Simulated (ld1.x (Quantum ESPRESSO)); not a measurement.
# Pseudopotential generation for Cr: TM, PBEsol

Do these settings give a usable potential? It is generated, then checked for transferability, scattering, ghosts and hardness.

The numbers are computed with ld1.x (Quantum ESPRESSO) 7.5 (PBEsol, scalar-relativistic, spin-unpolarised reference atom).

## Step 1: Starting point

The settings as typed:

| Item | Value |
| --- | --- |
| element | chromium (Cr, Z = 24) |
| type | norm-conserving Troullier–Martins (Kleinman–Bylander form) |
| frozen core | [Ar] |
| valence charge | 6 |
| reference configuration | 3d5 4s1 4p0 |
| partial waves | 4s (bound): rc 2.30 bohr; 3d (bound): rc 1.00 bohr; 4p (bound, empty): rc 2.55 bohr |
| local potential | the p channel |
| core correction | not asked for |

An earlier all-electron run gives the scale for the radii.

All-electron outer shells of the reference configuration (PBEsol, scalar-relativistic, ld1.x):

```
shell  level (eV)  outermost node (bohr)  outermost maximum (bohr)
   3s      -73.77                   0.36                      0.78
   3p      -45.34                   0.33                      0.80
   4s       -4.02                   1.12                      2.74
   3d       -2.93                      –                      0.84
   4p       -0.95                   1.25                      3.89
```

## Step 2: Generation

Contents of Cr.in:

```
 &input
   title='Cr', zed=24., rel=1, dft='PBESOL', iswitch=3,
   config='[Ar] 3d5 4s1 4p0',
   nld=3, rlderiv=2.75, eminld=-2.0, emaxld=5.0, deld=0.02
 /
 &inputp
   pseudotype=2, tm=.true., lloc=1,
   nlcc=.false.,
   file_pseudopw='Cr.UPF', file_wfcaegen='ae.wfc', file_wfcncgen='nc.wfc', file_beta='beta', file_chi='chi'
 /
3
4S  1  0   1.00   0.00  2.30  2.30  0.0
3D  3  2   5.00   0.00  1.00  1.00  0.0
4P  2  1   0.00   0.00  2.55  2.55  0.0
 &test
   configts(1)='3d5 4s1 4p0'
 /
```

Command:

```bash
$ ld1.x < Cr.in > Cr.out
```

What the program wrote to Cr.out (without the banner and most projector matrices):

```text
     Program LD1 v.7.5
     --------------------------- All-electron run ----------------------------

     Cr
     scalar relativistic calculation

     atomic number is 24.00
     dft =PBESOL   lsd =0 sic =0 latt =0  beta=0.20 tr2=1.0E-14
     Exchange-correlation= PBESOL
                           (   1   4  10   8   0   0   0)
     mesh =1183 r(mesh) =  99.18097 a.u. xmin = -7.00 dx = 0.01250
     1 Ry =  13.60569312 eV, c = 137.03599908

     n l     nl                  e(Ry)          e(Ha)          e(eV)
     1 0     1S 1( 2.00)      -431.7567      -215.8784     -5874.3496
     2 0     2S 1( 2.00)       -48.9749       -24.4874      -666.3373
     2 1     2P 1( 6.00)       -41.1803       -20.5902      -560.2872
     3 0     3S 1( 2.00)        -5.4221        -2.7110       -73.7710
     3 1     3P 1( 6.00)        -3.3322        -1.6661       -45.3368
     3 2     3D 1( 5.00)        -0.2152        -0.1076        -2.9284
     4 0     4S 1( 1.00)        -0.2951        -0.1476        -4.0155
     4 1     4P 1( 0.00)        -0.0701        -0.0351        -0.9541

     final scf error:  1.2E-15 reached in  32 iterations

     Etot =   -2098.907094 Ry,   -1049.453547 Ha,  -28557.085811 eV

     Ekin =    2119.885858 Ry,    1059.942929 Ha,   28842.516434 eV
     Encl =   -5011.254271 Ry,   -2505.627136 Ha,  -68181.587773 eV
     Eh   =     887.483924 Ry,     443.741962 Ha,   12074.833926 eV
     Exc  =     -95.022605 Ry,     -47.511302 Ha,   -1292.848398 eV

     normalization and overlap integrals

     s(1S/1S) =  1.000000  <r> =   0.0636  <r2> =    0.0054  r(max) =   0.0417
     s(2S/2S) =  1.000000  <r> =   0.2934  <r2> =    0.1017  r(max) =   0.2428
     s(2P/2P) =  1.000000  <r> =   0.2600  <r2> =    0.0832  r(max) =   0.1988
     s(3S/3S) =  1.000000  <r> =   0.9027  <r2> =    0.9420  r(max) =   0.7764
     s(3P/3P) =  1.000000  <r> =   0.9667  <r2> =    1.1055  r(max) =   0.7961
     s(3D/3D) =  1.000000  <r> =   1.5149  <r2> =    3.3146  r(max) =   0.8369
     s(4S/4S) =  1.000000  <r> =   3.4161  <r2> =   13.6160  r(max) =   2.7441
     s(4P/4P) =  1.000000  <r> =   5.1972  <r2> =   32.6634  r(max) =   3.8940

     ------------------------ End of All-electron run ------------------------

     --------------------- Generating NC pseudopotential ---------------------

      Generating local pot.: lloc=1, matching radius rcloc =   2.5500

      Wfc   4S  rcut= 2.275  Using Troullier-Martins method

      Wfc   3D  rcut= 0.997  Using Troullier-Martins method

     ------------------- End of pseudopotential generation -------------------

     [... the all-electron block is printed once more ...]


     Computing logarithmic derivative in   2.76134
     Message from routine run_pseudo:
     Warning: convergence not achieved
     Computing logarithmic derivative in   2.76134
     Computing the partial wave expansion
     R is outside the sphere for l=    0 j= 0.00
       no projector for channel:   1
     R is outside the sphere for l=    2 j= 0.00

     ---------------------- Testing the pseudopotential ----------------------

     Cr
     scalar relativistic calculation

     atomic number is 24.00   valence charge is  6.00
     dft =PBESOL   lsd =0 sic =0 latt =0  beta=0.20 tr2=1.0E-14
     mesh =1183 r(mesh) =  99.18097 xmin = -7.00 dx = 0.01250

     n l     nl             e AE (Ry)        e PS (Ry)    De AE-PS (Ry)
     3 2     3D   1( 5.00)       -0.21523       -0.21520       -0.00003
     1 0     4S   1( 1.00)       -0.29513       -0.29513        0.00000
     2 1     4P   1( 0.00)       -0.07013       -0.07013       -0.00000

     eps = 1.2E-11  iter =201

     Etot =   -2098.907094 Ry,   -1049.453547 Ha,  -28557.085811 eV
     Etotps =   -19.426774 Ry,      -9.713387 Ha,    -264.314724 eV

     Ekin =      44.429237 Ry,      22.214618 Ha,     604.490560 eV
     Encl =     -36.875122 Ry,     -18.437561 Ha,    -501.711598 eV
     Ehrt =      19.488485 Ry,       9.744242 Ha,     265.154341 eV
     Ecxc =      -4.734142 Ry,      -2.367071 Ha,     -64.411278 eV
     Epseu=     -41.735231 Ry,     -20.867616 Ha,    -567.836748 eV

     ---------------------- End of pseudopotential test ----------------------
```

It took 2.8 s on 1 thread of Neoverse-V1, shared host. (Generation and the later configuration tests together.)

Partial waves on a coarse radial grid (AE all-electron, PS pseudo):

```csv
r (bohr),3d AE,3d PS,4s AE,4s PS
0.128,0.0786,0.0319,0.0933,0.0129
0.255,0.2915,0.2024,0.1198,0.0262
0.382,0.5059,0.4709,-0.0424,0.0407
0.510,0.6635,0.6868,-0.1858,0.0572
0.638,0.7562,0.7819,-0.2460,0.0761
0.765,0.7955,0.8029,-0.2311,0.0982
0.893,0.7983,0.7986,-0.1669,0.1243
1.020,0.7785,0.7785,-0.0778,0.1549
1.148,0.7457,0.7457,0.0211,0.1908
1.275,0.7067,0.7067,0.1178,0.2313
1.402,0.6652,0.6652,0.2076,0.2763
1.530,0.6232,0.6232,0.2881,0.3247
1.658,0.5825,0.5825,0.3575,0.3741
1.785,0.5441,0.5441,0.4155,0.4215
1.912,0.5080,0.5080,0.4633,0.4648
2.040,0.4741,0.4741,0.5019,0.5020
2.168,0.4427,0.4427,0.5318,0.5319
2.295,0.4138,0.4138,0.5540,0.5540
2.422,0.3870,0.3870,0.5697,0.5697
2.550,0.3620,0.3620,0.5795,0.5795
2.678,0.3388,0.3388,0.5843,0.5843
2.805,0.3174,0.3174,0.5847,0.5847
2.932,0.2976,0.2976,0.5813,0.5813
3.060,0.2789,0.2789,0.5748,0.5748
3.188,0.2615,0.2615,0.5655,0.5655
3.315,0.2453,0.2453,0.5541,0.5541
```

## Step 3: Testing the new file in other configurations

Contents of Cr.test.in:

```
 &input
   title='Cr', zed=24., rel=1, dft='PBESOL', iswitch=2,
   config='[Ar] 3d5 4s1 4p0'
 /
 &test
   file_pseudo='Cr.UPF', nconf=8,
   configts(1)='3d5 4s1 4p0',
   configts(2)='3d5 4s0 4p0',
   configts(3)='3d4 4s0 4p0',
   configts(4)='3d3 4s0 4p0',
   configts(5)='3d4 4s1 4p0',
   configts(6)='3d5 4s0.5 4p0',
   configts(7)='3d5 4s0 4p1',
   configts(8)='3d4 4s2 4p0'
 /
```

Command:

```bash
$ ld1.x < Cr.test.in > Cr.test.out
```

Cr.test.out, the pseudopotential blocks, each with the warnings that came before it:

```text
     Warning: convergence not achieved
     ---------------------- Testing the pseudopotential ----------------------

     Cr
     scalar relativistic calculation

     atomic number is 24.00   valence charge is  6.00
     dft =PBESOL   lsd =0 sic =0 latt =0  beta=0.20 tr2=1.0E-14
     mesh =1183 r(mesh) =  99.18097 xmin = -7.00 dx = 0.01250

     n l     nl             e AE (Ry)        e PS (Ry)    De AE-PS (Ry)
     3 2     3D   1( 5.00)       -0.21523       -0.21520       -0.00003
     1 0     4S   1( 1.00)       -0.29513       -0.29513        0.00000
     2 1     4P   1( 0.00)       -0.07013       -0.07013       -0.00000

     eps = 9.1E-12  iter =201

     Etot =   -2098.907094 Ry,   -1049.453547 Ha,  -28557.085811 eV
     Etotps =   -19.426774 Ry,      -9.713387 Ha,    -264.314724 eV

     Ekin =      44.429237 Ry,      22.214618 Ha,     604.490560 eV
     Encl =     -36.875122 Ry,     -18.437561 Ha,    -501.711598 eV
     Ehrt =      19.488485 Ry,       9.744242 Ha,     265.154341 eV
     Ecxc =      -4.734142 Ry,      -2.367071 Ha,     -64.411278 eV
     Epseu=     -41.735231 Ry,     -20.867616 Ha,    -567.836748 eV

     ---------------------- End of pseudopotential test ----------------------

     ---------------------- Testing the pseudopotential ----------------------

     Cr
     scalar relativistic calculation

     atomic number is 24.00   valence charge is  6.00
     dft =PBESOL   lsd =0 sic =0 latt =0  beta=0.20 tr2=1.0E-14
     mesh =1183 r(mesh) =  99.18097 xmin = -7.00 dx = 0.01250

     n l     nl             e AE (Ry)        e PS (Ry)    De AE-PS (Ry)
     3 2     3D   1( 5.00)       -0.72348       -0.71739       -0.00609  !
     1 0     4S   1( 0.00)       -0.72336       -0.72308       -0.00028
     2 1     4P   1( 0.00)       -0.43085       -0.43166        0.00081

     eps = 6.6E-15  iter = 13

     Etot =   -2098.401970 Ry,   -1049.200985 Ha,  -28550.213258 eV
     Etotps =   -18.920878 Ry,      -9.460439 Ha,    -257.431656 eV
     dEtot_ae =       0.505123 Ry
     dEtot_ps =       0.505896 Ry,   Delta E=      -0.000773 Ry

     Ekin =      45.802363 Ry,      22.901181 Ha,     623.172890 eV
     Encl =     -33.682249 Ry,     -16.841125 Ha,    -458.270349 eV
     Ehrt =      16.687583 Ry,       8.343792 Ha,     227.046133 eV
     Ecxc =      -4.492227 Ry,      -2.246114 Ha,     -61.119864 eV
     Epseu=     -43.236347 Ry,     -21.618173 Ha,    -588.260466 eV

     ---------------------- End of pseudopotential test ----------------------

     ---------------------- Testing the pseudopotential ----------------------

     Cr
     scalar relativistic calculation

     atomic number is 24.00   valence charge is  6.00
     dft =PBESOL   lsd =0 sic =0 latt =0  beta=0.20 tr2=1.0E-14
     mesh =1183 r(mesh) =  99.18097 xmin = -7.00 dx = 0.01250

     n l     nl             e AE (Ry)        e PS (Ry)    De AE-PS (Ry)
     3 2     3D   1( 4.00)       -1.67673       -1.71657        0.03983  !
     1 0     4S   1( 0.00)       -1.35405       -1.33344       -0.02061  !
     2 1     4P   1( 0.00)       -0.97237       -0.96702       -0.00534  !

     eps = 2.6E-18  iter =  9

     Etot =   -2097.224933 Ry,   -1048.612467 Ha,  -28534.198853 eV
     Etotps =   -17.730899 Ry,      -8.865449 Ha,    -241.241166 eV
     dEtot_ae =       1.682160 Ry
     dEtot_ps =       1.695875 Ry,   Delta E=      -0.013715 Ry

     Ekin =      41.577167 Ry,      20.788583 Ha,     565.686170 eV
     Encl =     -28.222583 Ry,     -14.111292 Ha,    -383.987809 eV
     Ehrt =      11.985068 Ry,       5.992534 Ha,     163.065160 eV
     Ecxc =      -3.740151 Ry,      -1.870076 Ha,     -50.887351 eV
     Epseu=     -39.330399 Ry,     -19.665199 Ha,    -535.117335 eV

     ---------------------- End of pseudopotential test ----------------------

     Warning: n=1, l=0 expected 0 nodes, found 1
     ---------------------- Testing the pseudopotential ----------------------

     Cr
     scalar relativistic calculation

     atomic number is 24.00   valence charge is  6.00
     dft =PBESOL   lsd =0 sic =0 latt =0  beta=0.20 tr2=1.0E-14
     mesh =1183 r(mesh) =  99.18097 xmin = -7.00 dx = 0.01250

     n l     nl             e AE (Ry)        e PS (Ry)    De AE-PS (Ry)
     3 2     3D   1( 3.00)       -2.87214       -2.97902        0.10688  !
     1 0     4S   1( 0.00)       -2.10962       -2.10962        0.00000
     2 1     4P   1( 0.00)       -1.64511       -1.64456       -0.00056

     eps = 1.9E-18  iter =  9

     Etot =   -2094.968151 Ry,   -1047.484076 Ha,  -28503.493771 eV
     Etotps =   -15.400217 Ry,      -7.700108 Ha,    -209.530622 eV
     dEtot_ae =       3.938942 Ry
     dEtot_ps =       4.026557 Ry,   Delta E=      -0.087615 Ry

     Ekin =      34.309077 Ry,      17.154538 Ha,     466.798771 eV
     Encl =     -21.802521 Ry,     -10.901261 Ha,    -296.638414 eV
     Ehrt =       7.287180 Ry,       3.643590 Ha,      99.147130 eV
     Ecxc =      -2.773994 Ry,      -1.386997 Ha,     -37.742107 eV
     Epseu=     -32.419958 Ry,     -16.209979 Ha,    -441.096002 eV

     ---------------------- End of pseudopotential test ----------------------

     Warning: convergence not achieved
     ---------------------- Testing the pseudopotential ----------------------

     Cr
     scalar relativistic calculation

     atomic number is 24.00   valence charge is  6.00
     dft =PBESOL   lsd =0 sic =0 latt =0  beta=0.20 tr2=1.0E-14
     mesh =1183 r(mesh) =  99.18097 xmin = -7.00 dx = 0.01250

     n l     nl             e AE (Ry)        e PS (Ry)    De AE-PS (Ry)
     3 2     3D   1( 4.00)       -1.01642       -1.06856        0.05213  !
     1 0     4S   1( 1.00)       -0.83831       -0.83788       -0.00043
     2 1     4P   1( 0.00)       -0.51406       -0.51590        0.00184

     eps = 4.7E-11  iter =201

     Etot =   -2098.318407 Ry,   -1049.159204 Ha,  -28549.076322 eV
     Etotps =   -18.817563 Ry,      -9.408782 Ha,    -256.025988 eV
     dEtot_ae =       0.588687 Ry
     dEtot_ps =       0.609211 Ry,   Delta E=      -0.020524 Ry

     Ekin =      40.866383 Ry,      20.433191 Ha,     556.015465 eV
     Encl =     -32.150626 Ry,     -16.075313 Ha,    -437.431551 eV
     Ehrt =      14.931440 Ry,       7.465720 Ha,     203.152594 eV
     Ecxc =      -4.068598 Ry,      -2.034299 Ha,     -55.356093 eV
     Epseu=     -38.396162 Ry,     -19.198081 Ha,    -522.406403 eV

     ---------------------- End of pseudopotential test ----------------------

     Warning: convergence not achieved
     ---------------------- Testing the pseudopotential ----------------------

     Cr
     scalar relativistic calculation

     atomic number is 24.00   valence charge is  6.00
     dft =PBESOL   lsd =0 sic =0 latt =0  beta=0.20 tr2=1.0E-14
     mesh =1183 r(mesh) =  99.18097 xmin = -7.00 dx = 0.01250

     n l     nl             e AE (Ry)        e PS (Ry)    De AE-PS (Ry)
     3 2     3D   1( 5.00)       -0.45675       -0.45489       -0.00186
     1 0     4S   1( 0.50)       -0.50322       -0.50432        0.00109
     2 1     4P   1( 0.00)       -0.24266       -0.24362        0.00096

     eps = 7.9E-12  iter =201

     Etot =   -2098.708153 Ry,   -1049.354077 Ha,  -28554.379090 eV
     Etotps =   -19.227506 Ry,      -9.613753 Ha,    -261.603552 eV
     dEtot_ae =       0.198940 Ry
     dEtot_ps =       0.199267 Ry,   Delta E=      -0.000327 Ry

     Ekin =      45.081890 Ry,      22.540945 Ha,     613.370363 eV
     Encl =     -35.353560 Ry,     -17.676780 Ha,    -481.009685 eV
     Ehrt =      18.093953 Ry,       9.046976 Ha,     246.180770 eV
     Ecxc =      -4.612015 Ry,      -2.306008 Ha,     -62.749664 eV
     Epseu=     -42.437775 Ry,     -21.218887 Ha,    -577.395337 eV

     ---------------------- End of pseudopotential test ----------------------

     ---------------------- Testing the pseudopotential ----------------------

     Cr
     scalar relativistic calculation

     atomic number is 24.00   valence charge is  6.00
     dft =PBESOL   lsd =0 sic =0 latt =0  beta=0.20 tr2=1.0E-14
     mesh =1183 r(mesh) =  99.18097 xmin = -7.00 dx = 0.01250

     n l     nl             e AE (Ry)        e PS (Ry)    De AE-PS (Ry)
     3 2     3D   1( 5.00)       -0.31487       -0.31330       -0.00158
     1 0     4S   1( 0.00)       -0.36355       -0.36364        0.00008
     2 1     4P   1( 1.00)       -0.12683       -0.12706        0.00023

     eps = 3.6E-15  iter = 10

     Etot =   -2098.676089 Ry,   -1049.338045 Ha,  -28553.942833 eV
     Etotps =   -19.195711 Ry,      -9.597855 Ha,    -261.170951 eV
     dEtot_ae =       0.231005 Ry
     dEtot_ps =       0.231063 Ry,   Delta E=      -0.000058 Ry

     Ekin =      45.259598 Ry,      22.629799 Ha,     615.788202 eV
     Encl =     -36.224910 Ry,     -18.112455 Ha,    -492.865008 eV
     Ehrt =      18.911015 Ry,       9.455508 Ha,     257.297473 eV
     Ecxc =      -4.661075 Ry,      -2.330538 Ha,     -63.417163 eV
     Epseu=     -42.480339 Ry,     -21.240169 Ha,    -577.974456 eV

     ---------------------- End of pseudopotential test ----------------------

     Warning: convergence not achieved
     ---------------------- Testing the pseudopotential ----------------------

     Cr
     scalar relativistic calculation

     atomic number is 24.00   valence charge is  6.00
     dft =PBESOL   lsd =0 sic =0 latt =0  beta=0.20 tr2=1.0E-14
     mesh =1183 r(mesh) =  99.18097 xmin = -7.00 dx = 0.01250

     n l     nl             e AE (Ry)        e PS (Ry)    De AE-PS (Ry)
     3 2     3D   1( 4.00)       -0.44218       -0.49120        0.04901  !
     1 0     4S   1( 2.00)       -0.36221       -0.36172       -0.00049
     2 1     4P   1( 0.00)       -0.10217       -0.10132       -0.00084

     eps = 5.1E-11  iter =201

     Etot =   -2098.913967 Ry,   -1049.456984 Ha,  -28557.179328 eV
     Etotps =   -19.413097 Ry,      -9.706549 Ha,    -264.128641 eV
     dEtot_ae =      -0.006873 Ry
     dEtot_ps =       0.013677 Ry,   Delta E=      -0.020550 Ry

     Ekin =      40.257131 Ry,      20.128566 Ha,     547.726172 eV
     Encl =     -35.649262 Ry,     -17.824631 Ha,    -485.032915 eV
     Ehrt =      18.062147 Ry,       9.031073 Ha,     245.748024 eV
     Ecxc =      -4.420548 Ry,      -2.210274 Ha,     -60.144620 eV
     Epseu=     -37.662565 Ry,     -18.831283 Ha,    -512.425302 eV

     ---------------------- End of pseudopotential test ----------------------
```

Excitation and ionisation energies from 3d5 4s1 4p0, with the error of the potential. A star marks tests that logged a warning.

| valence configuration | charge | ΔE all-electron (eV) | error AE − PS (meV) |
| --- | --- | --- | --- |
| 3d5 4s0 4p0 | +1 | 6.873 | -11 |
| 3d4 4s0 4p0 | +2 | 22.887 | -187 |
| 3d3 4s0 4p0 * | +3 | 53.592 | -1192 |
| 3d4 4s1 4p0 * | +1 | 8.009 | -279 |
| 3d5 4s0.5 4p0 * | +0.5 | 2.707 | -4.4 |
| 3d5 4s0 4p1 | 0 | 3.143 | -0.8 |
| 3d4 4s2 4p0 * | 0 | -0.094 | -280 |

## Step 4: Scattering by logarithmic derivatives

Taken from the files of the generation run. The phase is arctan(r·u′/u) with u = r·R, unwrapped, with energies in Ry. A pole is an energy at which the radial function vanishes at the test radius. The pseudo phase is shifted by a multiple of π to meet the all-electron one at the reference energy. Levels narrower than the energy grid can be missing from the poles. The last column is the largest difference on the grid between −1 and +1 Ry.

```tsv
channel	radius (bohr)	reference (Ry)	poles AE	poles PS	window around the reference with phases within 0.05 rad (Ry)	largest difference near zero (rad)
s	2.76	-0.30	1.60	2.10	-1.7 to 1.6	0.039
p	2.76	-0.07	2.49	2.12	below 2.2	0.036
d	2.76	-0.22	-0.03, 4.01	-0.02	below 0.4	0.135
```

Phases (rad) along the scan:

```csv
E (Ry),d AE,d PS,s AE,s PS
-2.00,1.323,1.329,1.252,1.324
-1.52,1.286,1.296,1.176,1.217
-1.04,1.221,1.236,1.024,1.052
-0.56,1.009,1.037,0.598,0.609
-0.08,-1.492,-1.479,-0.576,-0.566
0.40,-1.847,-1.794,-1.225,-1.193
0.88,-2.057,-1.922,-1.434,-1.395
1.36,-2.520,-2.088,-1.535,-1.490
1.84,-3.666,-2.423,-1.601,-1.547
2.32,-4.301,-3.207,-1.655,-1.588
2.80,-4.515,-3.995,-1.710,-1.622
3.28,-4.619,-4.327,-1.776,-1.652
3.76,-4.685,-4.478,-1.877,-1.682
4.24,-4.736,-4.563,-2.078,-1.715
4.72,-4.782,-4.618,-2.670,-1.755
```

## Step 5: Cutoff and ghost test in a Bessel basis

A separate test, outside the generator: the pseudo-atom's Hamiltonian at the reference potential is diagonalised in spherical Bessel functions j_l(qr) that vanish at 20 bohr, with q² up to the cutoff.

All-electron valence levels (Ry): 4s -0.2951, 3d -0.2152, 4p -0.0701. The lowest levels of each channel (Ry) by cutoff; the last column sums, over occupied levels, occupation times the distance from the level at 400 Ry. A positive value at high cutoff is not a bound level.

```csv
cutoff (Ry),s #1,s #2,d #1,p #1,f #1,Σ f·Δε (mRy)
8,-2.1251,-0.2934,0.0535,-0.0698,0.1065,1345.2
18,-2.3618,-0.2950,0.0534,-0.0701,0.1065,1343.0
30,-2.4179,-0.2951,0.0531,-0.0701,0.1065,1341.8
50,-2.4370,-0.2951,0.0521,-0.0701,0.1065,1336.7
70,-2.4386,-0.2951,0.0457,-0.0701,0.1065,1304.7
110,-2.4390,-0.2951,-0.1446,-0.0701,0.1065,353.0
160,-2.4390,-0.2951,-0.2123,-0.0701,0.1065,14.6
180,-2.4390,-0.2951,-0.2147,-0.0701,0.1065,2.7
200,-2.4390,-0.2951,-0.2151,-0.0701,0.1065,0.7
260,-2.4390,-0.2951,-0.2151,-0.0701,0.1065,0.4
400,-2.4390,-0.2951,-0.2152,-0.0701,0.1065,0.0
```

The sum stays within 10 mRy from 180 Ry and within 1 mRy from 200 Ry. The sum leaves out empty levels, which can need more. Ghost test: ghost state, bound below the all-electron valence or empty levels of the same l: s at -33.2 eV.

## Step 6: Results

```
                                                quantity                                                       value
               cutoffs for 10 and 1 mRy, occupied levels                                           180 Ry and 200 Ry
                                            bound ghosts                                              s at -33.18 eV
                            largest test error (AE − PS)  -1192 meV, for 3d3 4s0 4p0 (one of 5 tests with a warning)
largest phase difference near zero energy, channels read                                                   0.135 rad
```

A bound ghost (s) makes it unfit for use: electrons can fall into a state that the atom doesn't have. The worst unpolarised test, 3d3 4s0 4p0, is off by 1192 meV on 53.6 eV; by total energies transferability rates as poor. That test lies far up in energy; among those under 40 eV, nearer to bonding, the largest error is 280 meV. The potential is very hard: the looser tolerance needs 180 Ry. The slowest occupied level is 3d: taken alone it needs 180 Ry to come within 1 mRy, against 15 Ry for 4s. Of the channels read, d scatters worst near zero energy, by up to 0.13 rad.
